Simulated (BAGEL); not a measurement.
**HF/6-31G(d) (density fitting with qzvpp-jkfit, spherical functions) run of CH2CuNO (Cu(CO)(NH2))**

What is the vertical singlet–triplet gap of CH2CuNO (Cu(CO)(NH2)) at HF/6-31G* (density fitting with qzvpp-jkfit, spherical functions)? 

The calculation is run with BAGEL 1.2.2.

5 further runs of the same task are left out: 3 that didn't finish, 2 set aside as unsound or not needed.

### 1 The system as given

CH2CuNO has 6 atoms, charge 0, and is taken as a singlet. As SMILES, `[NH2][Cu]<-[C-]#[O+]`. Geometry: a GFN2-xTB relaxation, a rough one for these elements and not checked as a minimum. This is one conformer, not always the lowest.

Bond lengths: Cu1–C2 1.736 Å, C2–O3 1.145 Å, Cu1–N4 1.745 Å, N4–H5 1.011 Å, N4–H6 1.011 Å. Angles: Cu1–C2–O3 179.9°, C2–Cu1–N4 179.9°, Cu1–N4–H5 126.1°, Cu1–N4–H6 126.2°, H5–N4–H6 107.8°.

### 2 A single-point energy at HF/6-31G(d) (density fitting with qzvpp-jkfit, spherical functions)

Input file job.json:

```json
{ "bagel" : [

{
  "title" : "molecule",
  "basis" : "6-31gs.json",
  "df_basis" : "qzvpp-jkfit",
  "angstrom" : "true",
  "geometry" : [
    { "atom" : "Cu", "xyz" : [       0.001000,       0.002210,       0.301580 ] },
    { "atom" : "C", "xyz" : [       0.007150,       0.003870,       2.037920 ] },
    { "atom" : "O", "xyz" : [       0.008960,       0.003470,       3.182660 ] },
    { "atom" : "N", "xyz" : [      -0.004050,      -0.001390,      -1.443420 ] },
    { "atom" : "H", "xyz" : [       0.548940,      -0.603040,      -2.039010 ] },
    { "atom" : "H", "xyz" : [      -0.562010,       0.594880,      -2.039720 ] }
  ]
},

{ "title" : "hf" },

{ "title" : "print", "file" : "orbitals.molden", "orbitals" : "true" }

]}
```

The basis set 6-31G* is read from a file made from the Basis Set Exchange's data (not shown).

Command:

```console
$ BAGEL_NUM_THREADS=1 BAGEL job.json > job.out
```

The program printed:

```text
* using 1 threads per process

  ===============================================================
  ===============================================================

  *** Geometry ***

  { "atom" : "Cu", "xyz" : [      0.001890,      0.004176,      0.569904 ] },
  { "atom" : "C", "xyz" : [      0.013512,      0.007313,      3.851111 ] },
  { "atom" : "O", "xyz" : [      0.016932,      0.006557,      6.014356 ] },
  { "atom" : "N", "xyz" : [     -0.007653,     -0.002627,     -2.727668 ] },
  { "atom" : "H", "xyz" : [      1.037346,     -1.139580,     -3.853170 ] },
  { "atom" : "H", "xyz" : [     -1.062045,      1.124160,     -3.854512 ] },

  Number of auxiliary basis functions:      529

  Since a DF basis is specified, we compute 2- and 3-index integrals:
    o Being stored without compression. Storage requirement is 0.027 GB

  Number of basis functions:       80
  Number of electrons      :       52

    * METHOD: MOLECULE                             0.84

  *** RHF ***

  === Nuclear Repulsion ===
   215.3381703922

      * DIIS with orbital gradients will be used.

  === RHF iteration (6-31gs.json) ===
      0      -1806.31269395          0.03881135           0.14
      1      -1803.90932174          0.09689331           0.16
      2      -1806.89578463          0.01294529           0.16
      3      -1806.95606606          0.00380389           0.15
      4      -1806.96224398          0.00071949           0.15
      5      -1806.96280311          0.00035829           0.15
      6      -1806.96296278          0.00019707           0.15
      7      -1806.96302472          0.00008483           0.14
      8      -1806.96303927          0.00006163           0.12
      9      -1806.96304440          0.00002022           0.13
     10      -1806.96304509          0.00001082           0.12
     11      -1806.96304516          0.00000565           0.15
     12      -1806.96304519          0.00000202           0.15
     13      -1806.96304520          0.00000133           0.14
     14      -1806.96304520          0.00000073           0.12
     15      -1806.96304520          0.00000044           0.12
     16      -1806.96304520          0.00000025           0.14
     17      -1806.96304520          0.00000019           0.14
     18      -1806.96304520          0.00000009           0.15
     19      -1806.96304520          0.00000005           0.15
     20      -1806.96304520          0.00000003           0.15
     21      -1806.96304520          0.00000002           0.14
     22      -1806.96304520          0.00000001           0.14
    * SCF iteration converged.

    * Permanent dipole moment:
           (   -0.002198,    -0.001017,    -0.853998) a.u.

    * METHOD: HF                                   3.85

    * METHOD: PRINT                                0.02

  ===============================================================
```

Wall time 5.4 s (1 thread of Intel Xeon at 2.50GHz (Skylake/Cascade Lake), shared host).

### 3 The triplet at the same level

Input file input.json:

```json
{ "bagel" : [

{
  "title" : "molecule",
  "basis" : "6-31gs.json",
  "df_basis" : "qzvpp-jkfit",
  "angstrom" : true,
  "geometry" : [
    { "atom" : "Cu", "xyz" : [       0.001000,       0.002210,       0.301580 ] },
    { "atom" : "C", "xyz" : [       0.007150,       0.003870,       2.037920 ] },
    { "atom" : "O", "xyz" : [       0.008960,       0.003470,       3.182660 ] },
    { "atom" : "N", "xyz" : [      -0.004050,      -0.001390,      -1.443420 ] },
    { "atom" : "H", "xyz" : [       0.548940,      -0.603040,      -2.039010 ] },
    { "atom" : "H", "xyz" : [      -0.562010,       0.594880,      -2.039720 ] }
  ]
},

{ "title" : "uhf", "nopen" : 2 },

{ "title" : "print", "file" : "orbitals.molden", "orbitals" : true }

]}
```

The basis set 6-31G* is read from a file made from the Basis Set Exchange's data (not shown).

Command:

```console
$ BAGEL_NUM_THREADS=1 BAGEL input.json > input.out
```

The program printed:

```text
* using 1 threads per process

  ===============================================================
  ===============================================================

  *** Geometry ***

  { "atom" : "Cu", "xyz" : [      0.001890,      0.004176,      0.569904 ] },
  { "atom" : "C", "xyz" : [      0.013512,      0.007313,      3.851111 ] },
  { "atom" : "O", "xyz" : [      0.016932,      0.006557,      6.014356 ] },
  { "atom" : "N", "xyz" : [     -0.007653,     -0.002627,     -2.727668 ] },
  { "atom" : "H", "xyz" : [      1.037346,     -1.139580,     -3.853170 ] },
  { "atom" : "H", "xyz" : [     -1.062045,      1.124160,     -3.854512 ] },

  Number of auxiliary basis functions:      529

  Since a DF basis is specified, we compute 2- and 3-index integrals:
    o Being stored without compression. Storage requirement is 0.027 GB

  Number of basis functions:       80
  Number of electrons      :       52

    * METHOD: MOLECULE                             0.88

  *** Open-shell HF ***

  === Nuclear Repulsion ===
   215.3381703922

      * DIIS with orbital gradients will be used.

  === UHF iteration (6-31gs.json) ===
      0      -1806.39725455          0.06549699           0.33
      1      -1805.74442862          0.10939531           0.35
      2      -1805.65840028          0.10922417           0.33
      3      -1806.87872319          0.00648859           0.33
      4      -1806.88431642          0.00265094           0.33
      5      -1806.88534624          0.00096933           0.33
      6      -1806.88567992          0.00041257           0.29
      7      -1806.88586638          0.00026736           0.33
      8      -1806.88596820          0.00021807           0.30
      9      -1806.88613815          0.00013336           0.30
     10      -1806.88619704          0.00006252           0.35
     11      -1806.88620365          0.00003897           0.30
     12      -1806.88620634          0.00002711           0.34
     13      -1806.88620873          0.00000916           0.36
     14      -1806.88621007          0.00000584           0.30
     15      -1806.88621082          0.00000481           0.27
     16      -1806.88621174          0.00000380           0.31
     17      -1806.88621211          0.00000321           0.32
     18      -1806.88621242          0.00000260           0.30
     19      -1806.88621256          0.00000146           0.37
     20      -1806.88621262          0.00000089           0.30
     21      -1806.88621262          0.00000035           0.38
     22      -1806.88621262          0.00000014           0.30
     23      -1806.88621262          0.00000009           0.26
     24      -1806.88621262          0.00000005           0.31
     25      -1806.88621262          0.00000002           0.27
     26      -1806.88621262          0.00000002           0.32
     27      -1806.88621262          0.00000002           0.31
     28      -1806.88621262          0.00000001           0.28
     29      -1806.88621262          0.00000001           0.36
     30      -1806.88621262          0.00000001           0.34
    * SCF iteration converged.

    * S^2 (UHF) is 2.0207

    * Permanent dipole moment:
           (    0.009861,     0.006694,     3.215517) a.u.

    * METHOD: UHF                                 10.42

    * METHOD: PRINT                                0.02

  ===============================================================
```

It took 12 s on 1 thread of Intel Xeon at 2.50GHz (Skylake/Cascade Lake), shared host.

### 4 Summary of results

At HF/6-31G* (density fitting with qzvpp-jkfit, spherical functions):

| quantity | value |
| --- | --- |
| singlet: total energy | -1806.96305 Eh |
| singlet: dipole moment | 2.17 D |
| singlet: HOMO energy | -8.37 eV |
| singlet: LUMO energy | 1.46 eV |
| singlet: HOMO–LUMO gap | 9.83 eV |
| triplet: total energy | -1806.88621 Eh |
| triplet: dipole moment | 8.17 D |
| triplet: ⟨S²⟩ | 2.021 |
| vertical energy of the triplet above the singlet | 2.091 eV |

**Reading.** At this shape the triplet lies 2.09 eV (48 kcal/mol) above the singlet.
